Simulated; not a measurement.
# PdAu3 (element-swapped structure): how the settings move a relaxation

Question: which choices in the input matter for PdAu3 (element-swapped structure)?

Method: reference: DFT LDA, plane waves, PAW, scalar-relativistic, no spin polarisation.

### 1 The starting structure

The structure is cubic, space group Pm-3m (No. 221). The conventional cell has a = 4.003 Å, b = 4.003 Å, c = 4.003 Å, α = 90.00°, β = 90.00°, γ = 90.00°. Pd (site symmetry m-3m) has 12 Au at 2.83 Å as nearest neighbours. Around Au (site symmetry 4/mmm) lie 4 Pd at 2.83 Å and 8 Au at 2.83 Å.

Coordinates:

```cif
data_structure
_symmetry_space_group_name_H-M 'Pm-3m'
_symmetry_Int_Tables_number 221
_cell_length_a 4.0033
_cell_length_b 4.0033
_cell_length_c 4.0033
_cell_angle_alpha 90.000
_cell_angle_beta 90.000
_cell_angle_gamma 90.000
_cell_volume 64.16
loop_
_atom_site_label
_atom_site_type_symbol
_atom_site_symmetry_multiplicity
_atom_site_Wyckoff_symbol
_atom_site_fract_x
_atom_site_fract_y
_atom_site_fract_z
_atom_site_occupancy
Pd1 Pd 1 a 0.00000 0.00000 0.00000 1
Au1 Au 3 c 0.00000 0.50000 0.50000 1
```

### 2 The reference run

The input, input.yaml:

```yaml
crystal:
  lattice:
    - [4.00325003, 0.0, 0.0]
    - [0.0, 4.00325003, 0.0]
    - [0.0, 0.0, 4.00325003]
  atoms:
    - { symbol: Pd, position: [0.0, 0.0, 0.0] }
    - { symbol: Au, position: [0.0, 0.5, 0.5] }
    - { symbol: Au, position: [0.5, 0.0, 0.5] }
    - { symbol: Au, position: [0.5, 0.5, 0.0] }
  symmetry: { tolerance: 0.0003 }
kpoints:
  mp_grid: { grid: [5, 5, 5], shift: [0, 0, 0] }
magnetization:
  spin_polarized: false
scf:
  occupations: { method: fermi_dirac, width: 0.0102 }
hamiltonian:
  pseudopotentials: { kind: paw }
  xc: lda
basis:
  ecutwfc: 420
output:
  forces: true
  stress: true
  eigenvalues: true
  write_density: true
  write_potential: true
  elf: true
  volumetric_format: npy
relax:
  max_steps: 40
  cell: {}
```

Run with:

```
> dft run input.yaml --threads 1 --pin off --max-ram 2560MiB --backend cpu --events-out ev --progress --plain --runs-dir out
```

### 3 Variant: mp_grid.grid [4, 4, 4], mp_grid.shift [0.5, 0.5, 0.5], dispersion d4

Changes to input.yaml since step 2:

```diff
@@ -12,3 +12,3 @@
 kpoints:
-  mp_grid: { grid: [5, 5, 5], shift: [0, 0, 0] }
+  mp_grid: { grid: [4, 4, 4], shift: [0.5, 0.5, 0.5] }
 magnetization:
@@ -20,2 +20,3 @@
   xc: lda
+  dispersion: d4
 basis:
@@ -26,6 +27,2 @@
   eigenvalues: true
-  write_density: true
-  write_potential: true
-  elf: true
-  volumetric_format: npy
 relax:
```

### 4 Variant: ecutrho_ratio 8, xc_grid 4

Changes to input.yaml since step 2:

```diff
@@ -22,2 +22,4 @@
   ecutwfc: 420
+  ecutrho_ratio: 8
+  xc_grid: 4
 output:
@@ -26,6 +28,2 @@
   eigenvalues: true
-  write_density: true
-  write_potential: true
-  elf: true
-  volumetric_format: npy
 relax:
```

### 5 Changing settings: chi_scale 0.0, hubbard.sites [{species: Au, l: d, u_eff: 1.0}], hubbard.double_counting amf, xc_grid 3

Changes to input.yaml since step 2:

```diff
@@ -17,2 +17,3 @@
   occupations: { method: fermi_dirac, width: 0.0102 }
+  initial_density: { chi_scale: 0.0 }
 hamiltonian:
@@ -20,4 +21,6 @@
   xc: lda
+  hubbard: { sites: [{ species: Au, l: d, u_eff: 1.0 }], double_counting: amf }
 basis:
   ecutwfc: 420
+  xc_grid: 3
 output:
```

### 6 Variant: occupations.method tetrahedron_uncorrected, preconditioner kerker, width left out

Changes to input.yaml since step 2:

```diff
@@ -16,3 +16,4 @@
 scf:
-  occupations: { method: fermi_dirac, width: 0.0102 }
+  occupations: { method: tetrahedron_uncorrected }
+  mixing: { preconditioner: kerker }
 hamiltonian:
@@ -26,6 +27,2 @@
   eigenvalues: true
-  write_density: true
-  write_potential: true
-  elf: true
-  volumetric_format: npy
 relax:
```

Before running it: what results should come out? Wanted: for each run, ending; energy change; pressure; gap; force.

As calculated:

| run | ending | energy change | pressure (GPa) | gap (eV) | force (eV/Å) | cycles | time |
| --- | --- | --- | --- | --- | --- | --- | --- |
| reference | converged | 0 | 0.0 | 0.00 | 0.00 | 34 | 10 s |
| 1: mp_grid.grid [4, 4, 4], mp_grid.shift [0.5, 0.5, 0.5], dispersion d4 | converged | -672.2 meV/atom (offset of the dispersion model) | 0.0 | 0.00 | 0.00 | 41 | 7.4 s |
| 2: ecutrho_ratio 8, xc_grid 4 | converged | +0.1 meV/atom | 0.0 | 0.00 | 0.00 | 34 | 13 s |
| 3: chi_scale 0.0, hubbard.sites [{species: Au, l: d, u_eff: 1.0}], hubbard.double_counting amf, xc_grid 3 | converged | -0.4 meV/atom (U changed: no physical gain or loss) | 0.0 | 0.00 | 0.00 | 31 | 14 s |
| 4: occupations.method tetrahedron_uncorrected, preconditioner kerker, width left out | converged | +57.1 meV/atom (σ→0) | 0.0 | 0.00 | 0.00 | 25 | 6.8 s |

Times don't compare one to one where runs were asked for different outputs or read a saved state (see the inputs); cycles may leave out searches for a lower state.

A changed U is a change of model: its shifts are not errors of convergence.

Caveats on the reference run: it is run without spin, though an odd electron count or open d shells could carry moments; its mesh is coarse for a cell with so small a gap or none.

Timing: 5 timed runs behind this (inputs of 4 atoms) took 6.8 to 14 s of wall time each (median 10 s), on one thread of Arm Neoverse V1. The hosts were shared, and the program was a development build.
